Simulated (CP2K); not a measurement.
# Two attempts at CH6NOSc (SMILES [CH3][Sc]([NH2])[OH])

Wanted: energy and gradient of CH6NOSc, GFN0-xTB.

Program for the calculation: CP2K 2026.2.

3 further runs of the same task are left out: 1 that didn't finish, 2 set aside as unsound or not needed.

## (1) The structure to begin with

CH6NOSc has 10 atoms, charge 0, and is taken as a singlet. As SMILES, `[CH3][Sc]([NH2])[OH]`. Geometry: a GFN2-xTB relaxation, a rough one for these elements and not checked as a minimum. This is one conformer, not always the lowest.

Bond lengths: C1–Sc2 2.297 Å, Sc2–N3 2.028 Å, Sc2–O4 1.828 Å, C1–H5 1.102 Å, C1–H6 1.103 Å, C1–H7 1.100 Å, N3–H8 1.024 Å, N3–H9 1.020 Å, O4–H10 0.957 Å. Some angles: C1–Sc2–N3 132.8°, C1–Sc2–O4 114.0°, N3–Sc2–O4 113.2°, Sc2–C1–H5 112.5°, Sc2–C1–H6 113.6°, Sc2–C1–H7 116.0°, Sc2–N3–H8 124.1°, Sc2–N3–H9 131.8°, Sc2–O4–H10 171.5°, H5–C1–H6 104.2°.

## (2) Try one

File mol.inp:

```
&global
 project mol
 run_type ENERGY_FORCE
 print_level MEDIUM
&end
&force_eval
 method QUICKSTEP
 &dft
  &qs
   method XTB
   eps_default 1.0E-10
   &xtb
    gfn_type 0
    check_atomic_charges F
   &end
  &end
  # no periodic images
  &poisson
   periodic NONE
   poisson_solver ANALYTIC
  &end
  # self-consistent field
  &scf
   scf_guess ATOMIC
   eps_scf 1.0E-07
   max_scf 76
   added_mos 4
   &diagonalization
    algorithm STANDARD
   &end
   &mixing
    method DIRECT_P_MIXING
    alpha 0.4
   &end
   &smear ON
    method FERMI_DIRAC
    electronic_temperature [K] 300
   &end
  &end
  # extra output
  &print
   &moments
    periodic F
    reference COM
    max_moment 1
   &end
   &mo ON
    energies T
    occupation_numbers T
    ndigits 6
    &each
     qs_scf 0
    &end
    add_last NUMERIC
   &end
   &hirshfeld OFF
   &end
  &end
 &end
 # structure
 &subsys
  &cell
   abc 25.5 23.2 23.2
   periodic NONE
  &end
  &coord
   C     -3.162816     1.663583    -0.911963
   Sc     0.667206    -0.177351    -0.031256
   N      1.802175    -2.670958     2.648149
   O      3.214235     0.792683    -2.152568
   H     -3.502891     1.853236    -2.958461
   H     -3.340771     3.607563    -0.181716
   H     -4.839059     0.676787    -0.181263
   H      3.614989    -3.325370     2.820926
   H      0.845671    -3.550682     4.071528
   H      4.701261     1.130529    -3.123377
  &end
  &topology
   &center_coordinates
   &end
  &end
 &end
 # extra output
 &print
  &forces ON
  &end
 &end
&end
```

The run is started by

```bash
$ OMP_NUM_THREADS=1 cp2k.psmp -i mol.inp > mol.out 2>&1
```

The program printed:

```text
CP2K| version string:                                       CP2K version 2026.2
[...]
 GLOBAL| Method name                                                        CP2K
[...]
 GLOBAL| Run type                                                   ENERGY_FORCE
[...]
                             - Atoms:                                         10
[...]
                             - Spherical basis functions:                     33
[...]
 Number of electrons:                                                         24
[...]
  Fermi energy:                                                -0.41232474926500
[...]
 TB_DIPOLE| Moment [Debye]          7.78187253      -5.08011912       3.23557724
 TB_DIPOLE| Derivative [a.u.]       0.00000000       0.00000000       0.00000000
[...]
 ENERGY| Total FORCE_EVAL ( QS ) energy [hartree]            -12.284106076766319
 FORCES| Atomic forces [hartree/bohr]
 FORCES|   Atom     x               y               z               |f|
 FORCES|      1 -2.45231243E-02  1.24561775E-02 -6.21672128E-03   2.81990710E-02
 FORCES|      2  3.06779467E-03 -2.51100441E-03  2.01966567E-03   4.44921979E-03
 FORCES|      3  2.44167279E-02 -4.46218555E-02  4.66107154E-02   6.89916327E-02
 FORCES|      4  6.64817833E-02  1.50959713E-02 -4.34295749E-02   8.08321956E-02
 FORCES|      5  3.34649938E-03 -1.94728615E-03  3.02794073E-02   3.05259478E-02
 FORCES|      6  8.77670572E-04 -2.82477748E-02 -1.14510370E-02   3.04931686E-02
 FORCES|      7  2.36374835E-02  1.59881436E-02 -1.16556483E-02   3.08254035E-02
 FORCES|      8 -6.27337666E-02  2.08735412E-02 -3.78820823E-03   6.62237172E-02
 FORCES|      9  3.54078513E-02  2.89814702E-02 -4.82580964E-02   6.65017700E-02
 FORCES|     10 -6.99789196E-02 -1.60673830E-02  4.58894978E-02   8.52118301E-02
 FORCES| Sum    -2.77555756E-17  1.38777878E-17 -5.55111512E-17
 FORCES| Total atomic force                                       6.35960131E-17
[...]
```

Run time: 1.4 s. Hardware: 1 thread of Intel Xeon Platinum 8259CL at 2.50GHz (Skylake/Cascade Lake), shared host; peak memory 0.19 GiB.

## (3) Diagnosis

The program ended normally, but the settings are unsound, so its numbers aren't properties of the molecule.

The cause is that numbers in bohr are read as ångström, which stretches the molecule by 1.89. As the program read them, the closest atoms are 1.81 Å apart, against 0.96 Å in the sound input.

## (4) The mended input

File job.inp:

```
&GLOBAL
 PROJECT job
 RUN_TYPE ENERGY_FORCE
 PRINT_LEVEL MEDIUM
&END GLOBAL

&FORCE_EVAL
 METHOD QS
 &DFT
  ! Quickstep
  &QS
   METHOD XTB
   EPS_DEFAULT 1.0E-10
   &XTB
    GFN_TYPE 0
    CHECK_ATOMIC_CHARGES F
   &END XTB
  &END QS
  &POISSON
   PERIODIC NONE
   POISSON_SOLVER ANALYTIC
  &END POISSON
  &SCF
   SCF_GUESS ATOMIC
   EPS_SCF 1.0E-07
   MAX_SCF 150
   ADDED_MOS 4
   &DIAGONALIZATION
    ALGORITHM STANDARD
   &END DIAGONALIZATION
   &MIXING
    METHOD DIRECT_P_MIXING
    ALPHA 0.4
   &END MIXING
   &SMEAR ON
    METHOD FERMI_DIRAC
    ELECTRONIC_TEMPERATURE [K] 300
   &END SMEAR
  &END SCF
  &PRINT
   &MOMENTS
    PERIODIC F
    REFERENCE COM
    MAX_MOMENT 1
   &END MOMENTS
   &MO ON
    ENERGIES T
    OCCUPATION_NUMBERS T
    NDIGITS 6
    &EACH
     QS_SCF 0
    &END EACH
    ADD_LAST NUMERIC
   &END MO
   &HIRSHFELD OFF
   &END HIRSHFELD
  &END PRINT
 &END DFT
 ! atoms, cell and kinds
 &SUBSYS
  &CELL
   ABC 21 19.8 19.8
   PERIODIC NONE
  &END CELL
  &COORD
   C      8.862770    10.765280     9.166540
   Sc    10.889530     9.791100     9.632590
   N     11.490130     8.471540    11.050470
   O     12.237360    10.304420     8.510040
   H      8.682810    10.865640     8.083580
   H      8.768600    11.793990     9.552970
   H      7.975740    10.243090     9.553210
   H     12.449430     8.125240    11.141900
   H     10.983970     8.006010    11.803690
   H     13.024260    10.483200     7.996310
  &END COORD
 &END SUBSYS
 ! extra output
 &PRINT
  &FORCES ON
  &END FORCES
 &END PRINT
&END FORCE_EVAL
```

The run is started by

```bash
$ OMP_NUM_THREADS=1 cp2k.psmp -i job.inp > job.out 2>&1
```

The program printed:

```text
CP2K| version string:                                       CP2K version 2026.2
[...]
 GLOBAL| Method name                                                        CP2K
[...]
 GLOBAL| Run type                                                   ENERGY_FORCE
[...]
                             - Atoms:                                         10
[...]
                             - Spherical basis functions:                     33
[...]
 Number of electrons:                                                         24
[...]
  Fermi energy:                                                -0.30769961351486
[...]
 TB_DIPOLE| Moment [Debye]          1.46550180      -0.70366815       0.30325455
 TB_DIPOLE| Derivative [a.u.]       0.00000000       0.00000000       0.00000000
[...]
 ENERGY| Total FORCE_EVAL ( QS ) energy [hartree]            -12.776269394186324
 FORCES| Atomic forces [hartree/bohr]
 FORCES|   Atom     x               y               z               |f|
 FORCES|      1 -1.32693421E-02  9.09020122E-03 -4.44752991E-03   1.66879513E-02
 FORCES|      2 -8.27393225E-03  5.75314907E-03 -4.13310769E-03   1.08921650E-02
 FORCES|      3  9.32251464E-03 -1.16125303E-02  1.10575732E-02   1.85480475E-02
 FORCES|      4 -1.97862042E-03 -9.47423174E-04  1.95026022E-03   2.93531333E-03
 FORCES|      5  4.16783864E-03 -2.80412809E-03  5.60710664E-03   7.52819090E-03
 FORCES|      6  4.30370501E-03 -6.47197286E-03 -3.88655639E-04   7.78198964E-03
 FORCES|      7  6.44755650E-03 -6.06358047E-04 -4.05293809E-04   6.48867614E-03
 FORCES|      8 -1.79736593E-03  3.67954115E-03 -3.91616764E-03   5.66620828E-03
 FORCES|      9 -4.20266794E-03  2.54555563E-03 -1.66370597E-03   5.18750314E-03
 FORCES|     10  5.28031380E-03  1.37396540E-03 -3.66047946E-03   6.57028193E-03
 FORCES| Sum    -2.77555756E-17 -9.15066634E-17 -3.20923843E-17
 FORCES| Total atomic force                                       1.00865071E-16
[...]
```

It took 1.1 s on 1 thread of Intel Xeon Platinum 8259CL at 2.50GHz (Skylake/Cascade Lake), shared host; peak memory 0.19 GiB.

## (5) What came out

Level: GFN0-xTB.

```
                                 quantity         value
                             total energy  -12.77627 Eh
dipole moment (from atomic charges alone)        1.65 D
                              HOMO energy     -11.20 eV
                              LUMO energy      -7.46 eV
                            HOMO–LUMO gap       3.74 eV
                        dispersion energy  -4.90 kJ/mol
                 largest force on an atom    0.954 eV/Å
```

What this shows: The first attempt's energy was +13.392 eV off this one. The dipole comes from point charges on the atoms alone, without atomic dipoles, so it is partial. The largest force is 0.95 eV/Å: the shape isn't a stationary point for this species at this level.
